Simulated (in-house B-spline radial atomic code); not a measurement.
# Lr⁹⁵⁺: excited configurations in jj coupling

How much energy does it take to promote electrons of Lr⁹⁵⁺ to other shells? Each configuration is solved by itself and compared with the reference.

The numbers are computed with in-house B-spline radial atomic code version 1 (Dirac-Hartree-Fock, average of configuration, Fermi nucleus, basis-set limit), except any that are marked as measured or tabulated.

### Step 1. What is computed

```
element       : lawrencium (Z = 103)
charge        : +95
electrons     : 8
configuration : 1s2 2s2 2p-2 2p+2
Hamiltonian   : Dirac-Coulomb
nucleus       : Fermi, rms radius 5.947 fm
```

In configurations, a minus sign after the shell means j = l − 1/2 and a plus sign j = l + 1/2; the count of electrons follows.

Settings, as recorded:

```ini
Z = 103
electrons = 8.0
configuration = 1s2 2s2 2p-2 2p+2
hamiltonian = dirac
method = hf
spin_polarised = False
nucleus = fermi
rms_radius = 5.946506266393366
mass_number = 266
atomic_mass = 266.119874
speed_of_light = 137.035999084
```

This reference run was done before. Its total energy is -21424.456416 hartree, and its levels are (the highest eight at most):

| orbital | occupation | energy (eV) | <r> (bohr) |
| --- | --- | --- | --- |
| 1s1/2 | 2 | -166209.6 | 0.01141 |
| 2s1/2 | 2 | -41256.5 | 0.04616 |
| 2p1/2 | 2 | -40606.6 | 0.03656 |
| 2p3/2 | 2 | -33448.3 | 0.04778 |

### Step 2. 1s2 2s1 2p-1 2p+3 4s1

The settings differ from step 1 so:

```diff
@@ -2,3 +2,3 @@
 electrons = 8.0
-configuration = 1s2 2s2 2p-2 2p+2
+configuration = 1s2 2s1 2p-1 2p+3 4s1
 hamiltonian = dirac
```

Results of the run (chosen fields of its result record, rounded):

```text
status: converged
scf [iteration, energy, orbital gradient]:
  - [1, -19965.6152897, 43.1]
  - [2, -19983.4876241, 2.35]
  - [3, -19983.440284, 0.898]
  - [4, -19983.4331722, 0.363]
  - [5, -19983.4388228, 0.264]
  - [6, -19983.4393056, 0.0452]
  - [7, -19983.4392836, 0.0971]
  - [8, -19983.4393116, 0.00393]
  - [9, -19983.4393119, 0.00244]
  - [10, -19983.4393119, 0.000383]
  - [11, -19983.4393119, 1.09e-05]
  - [12, -19983.4393119, 2.35e-06]
  - [13, -19983.4393119, 1.43e-07]
energy [hartree]: {"total": -19983.4393119, "kinetic": 28393.5194623, "nuclear": -48975.138265, "coulomb": 724.78271736, "exact_exchange": -126.603226488}
breit [hartree]: {"gaunt": 32.30846, "retardation": -2.361467, "frequency_dependence": -1.083498}
qed [hartree]: {"self_energy": 48.36843, "uehling": -14.9276, "wichmann_kroll": 0.8903223}
recoil [hartree]: 0.03149222
total_with_corrections [hartree]: -19920.2131783
orbitals [hartree, bohr; first row names the columns]:
  - ["name", "occ", "eps", "<r>"]
  - ["1s1/2", 2.0, -6137.7779, 0.011403]
  - ["2s1/2", 1.0, -1513.4507, 0.046897]
  - ["2p1/2", 1.0, -1510.6629, 0.03633]
  - ["2p3/2", 3.0, -1242.5885, 0.047512]
  - ["4s1/2", 1.0, -357.82513, 0.20995]
sum_r [bohr^k]: {"-1": 475.8258, "1": 0.4585205, "2": 0.06334695}
energy_minus_base [hartree]: 1441.0171
energy_minus_base_with_corrections [hartree]: 1432.51635
```

Run time: 0.29 s. Hardware: 1 thread, shared host.

energy_minus_base is the energy less that of the reference run.

### Step 3. Configuration 1s2 2s1 2p-1 2p+3 5s1

The settings differ from step 2 so:

```diff
@@ -2,3 +2,3 @@
 electrons = 8.0
-configuration = 1s2 2s1 2p-1 2p+3 4s1
+configuration = 1s2 2s1 2p-1 2p+3 5s1
 hamiltonian = dirac
```

Result record:

```text
status: converged
scf [iteration, energy, orbital gradient]:
  - [1, -19837.489364, 26.2]
  - [2, -19855.3370224, 3.26]
  - [3, -19855.3271345, 1.32]
  - [4, -19855.3263354, 0.554]
  - [5, -19855.3275705, 0.147]
  - [6, -19855.3276569, 0.0181]
  - [7, -19855.3276627, 0.0263]
  - [8, -19855.3276638, 0.00134]
  - [9, -19855.3276638, 0.000581]
  - [10, -19855.3276638, 8.8e-05]
  - [11, -19855.3276638, 7.79e-06]
  - [12, -19855.3276638, 1.82e-06]
  - [13, -19855.3276638, 1.52e-07]
energy [hartree]: {"total": -19855.3276638, "kinetic": 28204.7938517, "nuclear": -48642.8318671, "coulomb": 708.944489597, "exact_exchange": -126.234138017}
breit [hartree]: {"gaunt": 32.15378, "retardation": -2.33972, "frequency_dependence": -1.086369}
qed [hartree]: {"self_energy": 48.15169, "uehling": -14.85874, "wichmann_kroll": 0.8865414}
recoil [hartree]: 0.03124339
total_with_corrections [hartree]: -19792.3892293
orbitals [hartree, bohr; first row names the columns]:
  - ["name", "occ", "eps", "<r>"]
  - ["1s1/2", 2.0, -6140.2985, 0.011403]
  - ["2s1/2", 1.0, -1528.5034, 0.046752]
  - ["2p1/2", 1.0, -1512.8602, 0.036323]
  - ["2p3/2", 3.0, -1244.6719, 0.047502]
  - ["5s1/2", 1.0, -216.64113, 0.33947]
sum_r [bohr^k]: {"-1": 472.5978, "1": 0.5878545, "2": 0.1432368}
energy_minus_base [hartree]: 1569.12875
energy_minus_base_with_corrections [hartree]: 1560.3403
```

Wall time 0.29 s (1 thread, shared host).

### Step 4. Configuration 1s2 2s1 2p-2 2p+2 3d+1

The settings differ from step 3 so:

```diff
@@ -2,3 +2,3 @@
 electrons = 8.0
-configuration = 1s2 2s1 2p-1 2p+3 5s1
+configuration = 1s2 2s1 2p-2 2p+2 3d+1
 hamiltonian = dirac
```

Result record:

```text
status: converged
scf [iteration, energy, orbital gradient]:
  - [1, -20411.0775519, 19.8]
  - [2, -20430.4773219, 0.333]
  - [3, -20430.4821512, 0.164]
  - [4, -20430.4833155, 0.0807]
  - [5, -20430.4836853, 0.00129]
  - [6, -20430.4836854, 5.68e-06]
  - [7, -20430.4836854, 2.26e-08]
energy [hartree]: {"total": -20430.4836854, "kinetic": 29566.0884552, "nuclear": -50656.0571128, "coulomb": 799.012493395, "exact_exchange": -139.527521205}
breit [hartree]: {"gaunt": 35.23157, "retardation": -2.362686, "frequency_dependence": -0.6595846}
qed [hartree]: {"self_energy": 48.21141, "uehling": -15.04484, "wichmann_kroll": 0.9009166}
recoil [hartree]: 0.02960517
total_with_corrections [hartree]: -20364.17729
orbitals [hartree, bohr; first row names the columns]:
  - ["name", "occ", "eps", "<r>"]
  - ["1s1/2", 2.0, -6124.0453, 0.011409]
  - ["2s1/2", 1.0, -1525.4038, 0.046018]
  - ["2p1/2", 2.0, -1501.4448, 0.036421]
  - ["2p3/2", 2.0, -1236.267, 0.047618]
  - ["3d5/2", 1.0, -522.08081, 0.10587]
sum_r [bohr^k]: {"-1": 492.1463, "1": 0.3427849, "2": 0.02473623}
energy_minus_base [hartree]: 993.97273
energy_minus_base_with_corrections [hartree]: 988.552239
```

Run time: 0.19 s. Hardware: 1 thread, shared host.

### Step 5. Configuration 1s2 2s1 2p-1 2p+3 4f+1

The settings differ from step 4 so:

```diff
@@ -2,3 +2,3 @@
 electrons = 8.0
-configuration = 1s2 2s1 2p-2 2p+2 3d+1
+configuration = 1s2 2s1 2p-1 2p+3 4f+1
 hamiltonian = dirac
```

Result record:

```text
status: converged
scf [iteration, energy, orbital gradient]:
  - [1, -19917.3549259, 20.2]
  - [2, -19935.2174102, 0.28]
  - [3, -19935.2215476, 0.137]
  - [4, -19935.2225456, 0.0674]
  - [5, -19935.2228627, 0.00124]
  - [6, -19935.2228628, 5.66e-07]
energy [hartree]: {"total": -19935.2228628, "kinetic": 28226.4942892, "nuclear": -48759.0382631, "coulomb": 723.275198098, "exact_exchange": -125.954087004}
breit [hartree]: {"gaunt": 32.01496, "retardation": -2.321844, "frequency_dependence": -1.088578}
qed [hartree]: {"self_energy": 47.94353, "uehling": -14.7913, "wichmann_kroll": 0.8828513}
recoil [hartree]: 0.0314184
total_with_corrections [hartree]: -19872.5518345
orbitals [hartree, bohr; first row names the columns]:
  - ["name", "occ", "eps", "<r>"]
  - ["1s1/2", 2.0, -6138.4854, 0.011402]
  - ["2s1/2", 1.0, -1532.3879, 0.045938]
  - ["2p1/2", 1.0, -1510.7454, 0.036318]
  - ["2p3/2", 3.0, -1242.4729, 0.047498]
  - ["4f7/2", 1.0, -290.37896, 0.18474]
sum_r [bohr^k]: {"-1": 473.7243, "1": 0.4322953, "2": 0.0508385}
energy_minus_base [hartree]: 1489.23355
energy_minus_base_with_corrections [hartree]: 1480.17769
```

Wall time 0.19 s (1 thread, shared host).

### Step 6. Run with 1s2 2s2 2p+3 4f-1

The settings differ from step 5 so:

```diff
@@ -2,3 +2,3 @@
 electrons = 8.0
-configuration = 1s2 2s1 2p-1 2p+3 4f+1
+configuration = 1s2 2s2 2p+3 4f-1
 hamiltonian = dirac
```

Result record:

```text
status: converged
scf [iteration, energy, orbital gradient]:
  - [1, -19945.0065054, 14.4]
  - [2, -19960.2518216, 0.0896]
  - [3, -19960.2527682, 0.0445]
  - [4, -19960.2530009, 0.0221]
  - [5, -19960.2530768, 0.00028]
  - [6, -19960.2530768, 2.6e-06]
  - [7, -19960.2530768, 9.39e-09]
energy [hartree]: {"total": -19960.2530768, "kinetic": 28262.6003689, "nuclear": -48796.3218574, "coulomb": 723.328769599, "exact_exchange": -149.860357858}
breit [hartree]: {"gaunt": 30.35751, "retardation": -2.131081, "frequency_dependence": -1.096625}
qed [hartree]: {"self_energy": 51.08447, "uehling": -15.74055, "wichmann_kroll": 0.9312524}
recoil [hartree]: 0.03561772
total_with_corrections [hartree]: -19896.8124834
orbitals [hartree, bohr; first row names the columns]:
  - ["name", "occ", "eps", "<r>"]
  - ["1s1/2", 2.0, -6145.9348, 0.011392]
  - ["2s1/2", 2.0, -1532.5173, 0.045915]
  - ["2p3/2", 3.0, -1245.4751, 0.047419]
  - ["4f5/2", 1.0, -293.45507, 0.18158]
sum_r [bohr^k]: {"-1": 474.1119, "1": 0.4384506, "2": 0.0504825}
energy_minus_base [hartree]: 1464.20334
energy_minus_base_with_corrections [hartree]: 1455.91705
```

Run time: 0.14 s. Hardware: 1 thread, shared host.

### Step 7. Run with 1s2 2s2 2p-1 2p+3

The settings differ from step 6 so:

```diff
@@ -2,3 +2,3 @@
 electrons = 8.0
-configuration = 1s2 2s2 2p+3 4f-1
+configuration = 1s2 2s2 2p-1 2p+3
 hamiltonian = dirac
```

Result record:

```text
status: converged
scf [iteration, energy, orbital gradient]:
  - [1, -21146.4247211, 14.0]
  - [2, -21163.5088115, 0.14]
  - [3, -21163.5127824, 0.0687]
  - [4, -21163.5137401, 0.0338]
  - [5, -21163.5140445, 0.000699]
  - [6, -21163.5140446, 4.25e-06]
  - [7, -21163.5140446, 1.55e-08]
energy [hartree]: {"total": -21163.5140446, "kinetic": 30366.976741, "nuclear": -52230.7554463, "coulomb": 857.288895101, "exact_exchange": -157.024234374}
breit [hartree]: {"gaunt": 35.20108, "retardation": -2.602952, "frequency_dependence": -1.039648}
qed [hartree]: {"self_energy": 51.76417, "uehling": -15.98206, "wichmann_kroll": 0.9492373}
recoil [hartree]: 0.03391913
total_with_corrections [hartree]: -21095.1903014
orbitals [hartree, bohr; first row names the columns]:
  - ["name", "occ", "eps", "<r>"]
  - ["1s1/2", 2.0, -6117.5625, 0.011403]
  - ["2s1/2", 2.0, -1518.7679, 0.046103]
  - ["2p1/2", 1.0, -1496.886, 0.036478]
  - ["2p3/2", 3.0, -1231.2341, 0.047703]
sum_r [bohr^k]: {"-1": 507.4597, "1": 0.2945977, "2": 0.01555221}
energy_minus_base [hartree]: 260.942371
energy_minus_base_with_corrections [hartree]: 257.539228
```

Wall time 0.12 s (1 thread, shared host).

### Step 8. Energies above the reference

| net move | configuration | energy above the reference (eV) | with Breit, QED, recoil (eV) | largest <r> (bohr) |
| --- | --- | --- | --- | --- |
| 2p1/2 → 2p3/2 | 1s2 2s2 2p-1 2p+3 | 7100.60 | 7008.00 | 0.0477 |
| 2s → 3d5/2 | 1s2 2s1 2p-2 2p+2 3d+1 | 27047.4 | 26899.9 | 0.106 |
| 2p1/2, 2s → 2p3/2, 4s | 1s2 2s1 2p-1 2p+3 4s1 | 39212.1 | 38980.8 | 0.210 |
| 2×2p1/2 → 2p3/2, 4f5/2 | 1s2 2s2 2p+3 4f-1 | 39843.0 | 39617.5 | 0.182 |
| 2p1/2, 2s → 2p3/2, 4f7/2 | 1s2 2s1 2p-1 2p+3 4f+1 | 40524.1 | 40277.7 | 0.185 |
| 2p1/2, 2s → 2p3/2, 5s | 1s2 2s1 2p-1 2p+3 5s1 | 42698.2 | 42459.0 | 0.339 |

**Reading.** The lowest of them is 2p1/2 → 2p3/2 at 7100.60 eV and the highest 2p1/2, 2s → 2p3/2, 5s at 42698.2 eV. Koopmans' estimate of the ionisation threshold is 33448.3 eV; 4 configurations exceed it by over 2 % and could autoionise. Two partly filled shells share a symmetry and can mix in the average, which may lower the energy, for: 2p1/2, 2s → 2p3/2, 4s; 2p1/2, 2s → 2p3/2, 5s. These are averages over configurations, without correlation, not spectroscopic levels.
